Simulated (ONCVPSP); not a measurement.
**An ONCV potential for O, from input to tests**

Task: generate the file, and judge it by its errors in other configurations, its logarithmic derivatives, its ghosts and its cutoff.

The numbers are computed with ONCVPSP 4.0.1.1 (patched build) (PBEsol, scalar-relativistic, spin-unpolarised reference atom).

## (1) Settings

Typed settings, in words:

```json
{
 "element": "oxygen (O, Z = 8)",
 "type": "optimised norm-conserving Vanderbilt (ONCV)",
 "frozen core": "[He]",
 "valence charge": "6",
 "reference configuration": "2s2 2p4",
 "partial waves": "2s: rc 0.90 bohr, ncon 3, nbas 8, qcut 7.6 1/bohr, 3 projectors, debl 3.2 Ha; 2p: rc 1.95 bohr, ncon 5, nbas 8, qcut 7.2 1/bohr, 2 projectors, debl 1.9 Ha; d scattering state at 0.36 Ha: rc 1.90 bohr, ncon 4, nbas 7, qcut 4.9 1/bohr, 2 projectors, debl 0.8 Ha",
 "local potential": "polynomial inside 0.85 bohr (lpopt 4, dvloc0 -1 Ha)",
 "core correction": "Teter function, fcfact 2.25, rcfact 1.1"
}
```

## (2) The generation run

File O.dat:

```
# ATOM AND REFERENCE CONFIGURATION
# atsym  z   nc   nv     iexc    psfile
  O 8.00    1    2  -116133      upf
#
#   n    l    f
    1    0    2.00
    2    0    2.00
    2    1    4.00
#
# PSEUDOPOTENTIAL AND OPTIMIZATION
# lmax
    2
#
#   l,   rc,      ep,       ncon, nbas, qcut
    0    0.90    0.00    3    8    7.60
    1    1.95    0.00    5    8    7.20
    2    1.90    0.36    4    7    4.90
#
# LOCAL POTENTIAL
# lloc, lpopt,  rc(5),   dvloc0
    4    4    0.85   -1.00
#
# VANDERBILT-KLEINMAN-BYLANDER PROJECTORs
# l, nproj, debl
    0    3    3.20
    1    2    1.90
    2    2    0.80
#
# MODEL CORE CHARGE
# icmod, fcfact, rcfact
    3    2.25    1.10
#
# LOG DERIVATIVE ANALYSIS
# epsh1, epsh2, depsh
   -2.00    5.00    0.02
#
# OUTPUT GRID
# rlmax, drl
    6.00    0.01
#
# TEST CONFIGURATIONS
# ncnf
    4
# nvcnf
#   n    l    f
    2
    2    0    2.00
    2    1    3.00
#
    2
    2    0    2.00
    2    1    2.00
#
    2
    2    0    2.00
    2    1    1.00
#
    2
    2    0    1.00
    2    1    5.00
#
```

Run with:

```sh
$ oncvpsp.x < O.dat > O.out
```

What the program wrote to O.out (without the consistency checks and plot data):

```text
ONCVPSP  (Optimized Norm-Conservinng Vanderbilt PSeudopotential)
scalar-relativistic version 4.0.1.1, modified

#   n    l    f        energy (Ha)
    1    0    2.00    -1.8844056E+01
    2    0    2.00    -8.7494968E-01
    2    1    4.00    -3.2979645E-01

Reference configufation results
  iterations    23
  all-electron total energy (Ha)   -7.47488464D+01

Begin loop to  construct optimized pseudo wave functions
and semi-local pseudopoentials for all angular momenta

   Wellstate for l =  0  n =  4
     eigenvalue =   2.3251
     asymptotic potential =   2.8251
     half-point radius =  3.0303

   Wellstate for l =  0  n =  5
     eigenvalue =   5.5251
     asymptotic potential =   6.0251
     half-point radius =  2.6972

Calculating optimized projector #   1

 for l=   0

    Fraction of norm inside rc  0.364041
    Optimizing pswf for qcut=   7.58 a_B^-1,  ecut=  28.75 Ha
    Residual kinetic energy error=  1.32D-03 Ha

    Energy error per electron        Cutoff
         Ha          eV             Ha
         0.01000     0.27211       19.47
         0.00100     0.02721       30.99
         0.00010     0.00272      222.48
         0.00001     0.00027      402.28

Calculating optimized projector #   2

 for l=   0

    Fraction of norm inside rc  0.059431
    Optimizing pswf for qcut=   7.58 a_B^-1,  ecut=  28.75 Ha
    Residual kinetic energy error=  8.09D-04 Ha

    Energy error per electron        Cutoff
         Ha          eV             Ha
         0.01000     0.27211       16.54
         0.00100     0.02721       27.85
         0.00010     0.00272       59.92
         0.00001     0.00027      222.27

Calculating optimized projector #   3

 for l=   0

    Fraction of norm inside rc  0.041403
    Optimizing pswf for qcut=   7.58 a_B^-1,  ecut=  28.75 Ha
    Residual kinetic energy error=  2.18D-03 Ha

    Energy error per electron        Cutoff
         Ha          eV             Ha
         0.01000     0.27211       21.03
         0.00100     0.02721       32.65
         0.00010     0.00272       94.75
         0.00001     0.00027      262.07

   Wellstate for l =  1  n =  4
     eigenvalue =   1.5702
     asymptotic potential =   2.0702
     half-point radius =  3.9865

Calculating optimized projector #   1

 for l=   1

    Fraction of norm inside rc  0.850473
    Optimizing pswf for qcut=   7.20 a_B^-1,  ecut=  25.94 Ha
    Residual kinetic energy error=  1.85D-05 Ha

    Energy error per electron        Cutoff
         Ha          eV             Ha
         0.01000     0.27211       16.13
         0.00100     0.02721       20.27
         0.00010     0.00272       23.50
         0.00001     0.00027       32.38

Calculating optimized projector #   2

 for l=   1

    Fraction of norm inside rc  0.191163
    Optimizing pswf for qcut=   7.20 a_B^-1,  ecut=  25.94 Ha
    Residual kinetic energy error=  1.37D-04 Ha

    Energy error per electron        Cutoff
         Ha          eV             Ha
         0.01000     0.27211       17.28
         0.00100     0.02721       22.16
         0.00010     0.00272       27.38
         0.00001     0.00027       60.06

   Wellstate for l =  2  n =  3
     eigenvalue =   0.3600
     asymptotic potential =   0.8600
     half-point radius =  6.1658

   Wellstate for l =  2  n =  4
     eigenvalue =   1.1600
     asymptotic potential =   1.6600
     half-point radius =  4.8667

Calculating optimized projector #   1

 for l=   2

    Fraction of norm inside rc  0.032376
    Optimizing pswf for qcut=   4.89 a_B^-1,  ecut=  11.95 Ha
    Residual kinetic energy error=  1.84D-05 Ha

    Energy error per electron        Cutoff
         Ha          eV             Ha
         0.01000     0.27211        1.54
         0.00100     0.02721        4.81
         0.00010     0.00272        8.96
         0.00001     0.00027       14.09

Calculating optimized projector #   2

 for l=   2

    Fraction of norm inside rc  0.177996
    Optimizing pswf for qcut=   4.89 a_B^-1,  ecut=  11.95 Ha
    Residual kinetic energy error=  3.36D-04 Ha

    Energy error per electron        Cutoff
         Ha          eV             Ha
         0.01000     0.27211        5.78
         0.00100     0.02721       10.16
         0.00010     0.00272       14.01
         0.00001     0.00027       26.82

Construct Vanderbilt / Kleinmman-Bylander projectors

B matrix Hermiticity error, ll=   0
   1   2   -1.7715E-04
   1   3    3.7264E-04
   2   3    1.0071E-04

  Orthonormal projector coefficients  4.1121E+01  1.0121E+01  2.7362E+00

B matrix Hermiticity error, ll=   1
   1   2   -6.5077E-05

  Orthonormal projector coefficients -2.0405E+00 -1.1077E+00

B matrix Hermiticity error, ll=   2
   1   2    4.2288E-06

  Orthonormal projector coefficients -6.4885E+00 -2.3589E+00

Model core correction analysis
  based on d2Exc/dn_idn_j

d2excae - all-electron derivatives

   -5.267672D-02   -4.559931D-02
   -4.560118D-02   -4.423572D-02

d2excps - pseudofunction derivatives with no core correction

   -5.262769D-02   -4.732076D-02
   -4.732190D-02   -4.461855D-02

rms 2nd derivative error    1.232197E-03

rmatch, rhocmatch    0.4015    8.2075

Teter function model core charge with specified parameters

d2excps - pseudofunction derivatives with core correction

   -5.145639D-02   -4.720316D-02
   -4.720399D-02   -4.450660D-02

rms 2nd derivative error    1.294595E-03

Pseudoatom total energy  -15.452757

Diagnostic tests using Vanderbilt-Kleinman-Bylander pseudopotentials
  1 or more projectors used as specified by nproj input data

   l    rcore       rmatch      e in        delta e   norm test  slope test

   0   0.9004558   0.9277956  -0.8749497   0.0001397   1.0000898   1.0014771
   0   0.9004558   0.9277956   2.3250503   0.0002662   1.0002898   1.0002898
   0   0.9004558   0.9277956   5.5250503   0.0000131   1.0004130   1.0004130

   1   1.9597466   2.0192487  -0.3297964  -0.0000007   1.0000306   1.0000351
   1   1.9597466   2.0192487   1.5702036   0.0000141   1.0000501   1.0000501

   2   1.9019978   1.9597466   0.3600000   0.0000040   1.0000240   1.0000240
   2   1.9019978   1.9597466   1.1600000   0.0000086   1.0000536   1.0000536

 Testing for bound ghosts
   n   l    E NL Schr. Eq   E Basis Diag.   E Cutoff

   1   0       -0.874810       -0.833923    428.05

   2   1       -0.329797       -0.329401     78.83

 Testing for highly-localized positive-energy ghosts
       l    <radius>/rc     E Basis Diag.   E Cutoff

Test configuration 0

   n   l     f        eae           eps        diff
   1   0  2.0000  -18.84405558
   2   0  2.0000   -0.87494968   -0.87480998    1.40D-04
   2   1  4.0000   -0.32979645   -0.32979711   -6.69D-07

    Total energies and differences
      AE_ref= -7.47488464D+01  AE_tst= -7.47488464D+01  dif=  0.00D+00
      PS_ref= -1.54527570D+01  PS_tst= -1.54527570D+01  dif= -1.78D-15
      PSP excitation error=  1.78D-15

Test configuration 1

   n   l     f        eae           eps        diff
   1   0  2.0000  -19.53636641
   2   0  2.0000   -1.45099116   -1.44956232    1.43D-03
   2   1  3.0000   -0.89529505   -0.88833323    6.96D-03

    Total energies and differences
      AE_ref= -7.47488464D+01  AE_tst= -7.41476423D+01  dif=  6.01D-01
      PS_ref= -1.54527570D+01  PS_tst= -1.48540887D+01  dif=  5.99D-01
      PSP excitation error=  2.54D-03

Test configuration 2

   n   l     f        eae           eps        diff
   1   0  2.0000  -20.42356599
   2   0  2.0000   -2.13629191   -2.12598833    1.03D-02
   2   1  2.0000   -1.58428943   -1.55513916    2.92D-02

    Total energies and differences
      AE_ref= -7.47488464D+01  AE_tst= -7.29173588D+01  dif=  1.83D+00
      PS_ref= -1.54527570D+01  PS_tst= -1.36401967D+01  dif=  1.81D+00
      PSP excitation error=  1.89D-02

Test configuration 3

   n   l     f        eae           eps        diff
   1   0  2.0000  -21.48996181
   2   0  2.0000   -2.91170515   -2.87957148    3.21D-02
   2   1  1.0000   -2.37983204   -2.30497468    7.49D-02

    Total energies and differences
      AE_ref= -7.47488464D+01  AE_tst= -7.09436692D+01  dif=  3.81D+00
      PS_ref= -1.54527570D+01  PS_tst= -1.17161579D+01  dif=  3.74D+00
      PSP excitation error=  6.86D-02

Test configuration 4

   n   l     f        eae           eps        diff
   1   0  2.0000  -18.86943363
   2   0  1.0000   -0.89202786   -0.89470213   -2.67D-03
   2   1  5.0000   -0.34541289   -0.34805047   -2.64D-03

    Total energies and differences
      AE_ref= -7.47488464D+01  AE_tst= -7.42029585D+01  dif=  5.46D-01
      PS_ref= -1.54527570D+01  PS_tst= -1.49069055D+01  dif=  5.46D-01
      PSP excitation error=  3.64D-05
```

Run time: 5.1 s. Hardware: 1 thread of Neoverse-N1, shared host.

Partial waves on a coarse radial grid (AE all-electron, PS pseudo):

```
r (bohr)    2s AE   2s PS   2p AE   2p PS
   0.098  -0.4202  0.1117  0.0999  0.0328
   0.195  -0.2607  0.2308  0.2805  0.1243
   0.292   0.0518  0.3593  0.4577  0.2601
   0.390   0.3605  0.4977  0.6043  0.4211
   0.488   0.6077  0.6380  0.7128  0.5829
   0.585   0.7812  0.7632  0.7848  0.7234
   0.682   0.8898  0.8643  0.8263  0.8299
   0.780   0.9458  0.9357  0.8437  0.8956
   0.878   0.9608  0.9605  0.8422  0.9198
   0.975   0.9464  0.9463  0.8273  0.9090
   1.072   0.9121  0.9121  0.8030  0.8736
   1.170   0.8645  0.8644  0.7720  0.8238
   1.268   0.8091  0.8091  0.7369  0.7693
   1.365   0.7505  0.7505  0.6998  0.7170
   1.463   0.6904  0.6904  0.6614  0.6687
   1.560   0.6317  0.6317  0.6232  0.6256
   1.658   0.5745  0.5745  0.5852  0.5857
   1.755   0.5209  0.5209  0.5486  0.5486
   1.852   0.4706  0.4706  0.5132  0.5132
   1.950   0.4235  0.4235  0.4790  0.4790
   2.047   0.3805  0.3806  0.4468  0.4468
   2.145   0.3408  0.3408  0.4159  0.4159
   2.242   0.3050  0.3050  0.3871  0.3871
   2.340   0.2722  0.2723  0.3597  0.3597
   2.438   0.2426  0.2427  0.3340  0.3340
   2.535   0.2162  0.2163  0.3102  0.3102
```

Densities times 4π (e/bohr³); a dash where the program caps the true core:

```
r (bohr)  pseudo valence  true core  model core
   0.098           3.046          –       15.79
   0.292           6.202      41.33       4.341
   0.488           9.125      2.353       0.197
   0.682           9.135     0.1486   0.0001056
   0.878           6.785   0.009626   7.347e-07
   1.072           4.105  0.0006652   1.333e-06
   1.268           2.287  4.624e-05   5.672e-07
   1.463           1.281  3.354e-06           0
   1.658          0.7396  2.477e-07           0
   1.852          0.4363          0           0
   2.047          0.2597          0           0
   2.242          0.1563          0           0
   2.438         0.09491          0           0
```

## (3) The configuration tests of the same run

The tests as a table, with energies relative to 2s2 2p4.

```csv
valence configuration,charge,ΔE all-electron (eV),error AE − PS (meV)
2s2 2p3,+1,16.360,+69
2s2 2p2,+2,49.837,+514
2s2 2p1,+3,103.545,+1867
2s1 2p5,0,14.854,+1.0
```

## (4) Scattering by logarithmic derivatives

Taken from the files of the generation run. The phase is arctan(r·R′/R) of the radial function R, unwrapped, with energies in Ha. A pole is an energy at which the radial function vanishes at the test radius. The pseudo phase is shifted by a multiple of π to meet the all-electron one at the reference energy. Levels narrower than the energy grid can be missing from the poles. The last column is the largest difference on the grid between −0.5 and +0.5 Ha.

| channel | radius (bohr) | reference (Ha) | poles AE | poles PS | window around the reference with phases within 0.05 rad (Ha) | largest difference near zero (rad) |
| --- | --- | --- | --- | --- | --- | --- |
| s | 0.91 | -0.87 | none | none | the whole range | 0.000 |
| p | 1.98 | -0.33 | -0.05, 3.85 | -0.05, 3.86 | the whole range | 0.000 |
| d | 1.92 | 0.36 | 2.92 | 2.89 | below 3.7 | 0.000 |

Phases (rad) along the scan:

```
E (Ha)    p AE    p PS    d AE    d PS
 -1.98   1.212   1.212   1.275   1.275
 -1.62   1.146   1.146   1.246   1.246
 -1.26   1.030   1.030   1.208   1.208
 -0.90   0.738   0.738   1.156   1.156
 -0.54  -0.426  -0.426   1.080   1.080
 -0.18  -1.433  -1.433   0.960   0.960
  0.18  -1.739  -1.739   0.745   0.745
  0.54  -1.974  -1.974   0.321   0.321
  0.90  -2.349  -2.349  -0.365  -0.365
  1.26  -3.165  -3.165  -0.914  -0.914
  1.62  -3.962  -3.962  -1.200  -1.200
  1.98  -4.301  -4.301  -1.357  -1.357
  2.34  -4.460  -4.460  -1.457  -1.458
  2.70  -4.552  -4.552  -1.531  -1.535
  3.06  -4.615  -4.615  -1.595  -1.603
  3.42  -4.664  -4.663  -1.657  -1.679
  3.78  -4.705  -4.704  -1.731  -1.798
  4.14  -4.743  -4.742  -1.835  -2.143
  4.50  -4.783  -4.780  -2.028  -3.929
  4.86  -4.828  -4.823  -2.532  -4.498
```

## (5) Plane-wave cutoff and ghosts

Read off the output, the cutoffs (Ha) at which the residual kinetic energy of the hardest occupied pseudo-wave falls to 1 and 0.1 mHa per electron: 31 Ha and 222 Ha.

The program's own ghost test: no bound ghost flagged; no localised positive-energy state flagged.

Cutoff (Ha) at which the first wave of each channel reaches a given error (Ha per electron):

```
  error      s     p     d
1.0e-02   19.5  16.1   1.5
3.2e-03   24.7  18.3   2.9
1.0e-03   31.0  20.3   4.8
3.2e-04   96.2  21.9   6.9
1.0e-04  222.5  23.5   9.0
3.2e-05  291.0  25.7  11.0
1.0e-05  402.3  32.4  14.1
```

## (6) Results

| quantity | value |
| --- | --- |
| cutoffs for 1 and 0.1 mHa per electron, occupied waves | 31 Ha and 222 Ha |
| bound ghosts | none found |
| GHOST(+) flags | none at low energy |
| largest test error (AE − PS) | +1867 meV, for 2s2 2p1 |
| largest phase difference near zero energy, channels read | 0.000 rad |
| rms error of d²Exc/dn², without and with the model core | 1.23 and 1.29 mHa |

In words: By total energies transferability is poor: the largest error is 1867 meV on 103.5 eV, for 2s2 2p1. That test lies far up in energy; among those under 40 eV, nearer to bonding, the largest error is 69 meV. It counts as of middling hardness, with 31 Ha needed at the looser tolerance. The tighter tolerance needs 222 Ha, and converged work needs a cutoff nearer that. At the looser tolerance the 2s wave is the slowest; 2p needs 20 Ha. No bound ghost shows below the valence levels. Near zero energy the phases of the channels with partial waves agree within 0.001 rad.
